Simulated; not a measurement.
This session for energies of removing a hydrogen of C2H8OSn, SMILES C[CH2][SnH2][OH] with the DFT code, driven from Python holds a mistake.

Contents of `c2h8osn.xyz`:
```text
12

C    -0.90850    1.22830    0.00110
C    -0.26090    0.27080    0.89480
Sn    1.15710   -0.85120   -0.23540
O     0.35400   -1.78460   -1.71070
H    -1.47810    0.73250   -0.84980
H    -1.70230    1.86710    0.57380
H    -0.18850    1.97900   -0.44030
H     0.29750    0.82750    1.71260
H    -0.99880   -0.40850    1.37160
H     2.39620    0.23950   -0.84910
H     1.94590   -2.02160    0.85320
H    -0.53660   -2.13400   -1.28780
```

Notebook, run cell by cell (the value of a cell's last expression is shown):

```python
import dft as az


def energy_of(molecule, charge=0, unpaired=0):
    calc = (
        molecule.calculation()
        .basis("def2-SVP")
        .functional("B3LYP")
    )
    if charge:
        calc = calc.charge(charge)
    if unpaired:
        calc = calc.spin("collinear", total=unpaired)
    return calc.run().report["free_energy_ev"]
```

```python
def without(molecule, index):
    rest = az.Crystal.molecule()
    for i, site in enumerate(molecule.cartesian_sites):
        if i != index:
            rest = rest.atom(site.symbol, site.position_ang)
    return rest
```

```python
geometry = az.Crystal.molecule_from_extxyz("c2h8osn.xyz")

whole = energy_of(geometry, 0)
hydrogen = energy_of(az.Crystal.molecule().atom("H", (0, 0, 0)), 0, 1)
print(f"E(molecule) = {whole:.5f} eV, E(H) = {hydrogen:.5f} eV")
for index in [6, 8, 10]:
    radical = energy_of(without(geometry, index), 0, 1)
    print(f"H{index}: homolysis {23.060548 * (radical + hydrogen - whole):.1f} kcal/mol")
```

    Traceback (most recent call last):
      File "<cell 3>", line 3, in <module>
        whole = energy_of(geometry, 0)
      File "<cell 1>", line 7, in energy_of
        .basis("def2-SVP")
         ~~~~~^^^^^^^^^^^^
      ...
    dft.errors.InputError: .basis: cutoff (an energy: a number in eV, or e.g. 30 * az.Ry) is a number, got 'def2-SVP'

Why does it end like this?

The fault: the basis name must go under gaussian=. Mended:

```diff
--- before
+++ after
@@
         molecule.calculation()
-        .basis("def2-SVP")
+        .basis(gaussian="def2-SVP")
         .functional("B3LYP")
```

Run as a notebook:

**Cell 1**
```python
import dft as az


def energy_of(molecule, charge=0, unpaired=0):
    calc = (
        molecule.calculation()
        .basis(gaussian="def2-SVP")
        .functional("B3LYP")
    )
    if charge:
        calc = calc.charge(charge)
    if unpaired:
        calc = calc.spin("collinear", total=unpaired)
    return calc.run().report["free_energy_ev"]
```

**Cell 2**
```python
def without(molecule, index):
    rest = az.Crystal.molecule()
    for i, site in enumerate(molecule.cartesian_sites):
        if i != index:
            rest = rest.atom(site.symbol, site.position_ang)
    return rest
```

**Cell 3**
```python
geometry = az.Crystal.molecule_from_extxyz("c2h8osn.xyz")

whole = energy_of(geometry, 0)
hydrogen = energy_of(az.Crystal.molecule().atom("H", (0, 0, 0)), 0, 1)
print(f"E(molecule) = {whole:.5f} eV, E(H) = {hydrogen:.5f} eV")
for index in [6, 8, 10]:
    radical = energy_of(without(geometry, index), 0, 1)
    print(f"H{index}: homolysis {23.060548 * (radical + hydrogen - whole):.1f} kcal/mol")
```
Output:
```text
E(molecule) = -10080.93166 eV, E(H) = -13.63995 eV
H6: homolysis 111.2 kcal/mol
H8: homolysis 109.0 kcal/mol
H10: homolysis 75.1 kcal/mol
```

Total energies depend on the basis set; only differences at equal settings carry meaning. The geometry is a force-field or estimated start, not a minimum of this method, and the basis set is short of its limit. All parts are taken at fixed geometry, without zero-point energy. def2 sets replace the cores of elements past krypton by effective core potentials. b3lyp holds the VWN-RPA fit, as in Gaussian; the form of ORCA and Turbomole is b3lyp5. The spin-orbit lowering of heavy atoms is left out. Hardware and time: 26 s on 1 thread of Arm Neoverse V1, with other jobs on the host, peak memory 0.35 GiB.

(Lines on the test bed's own set-up are left out of the output.)
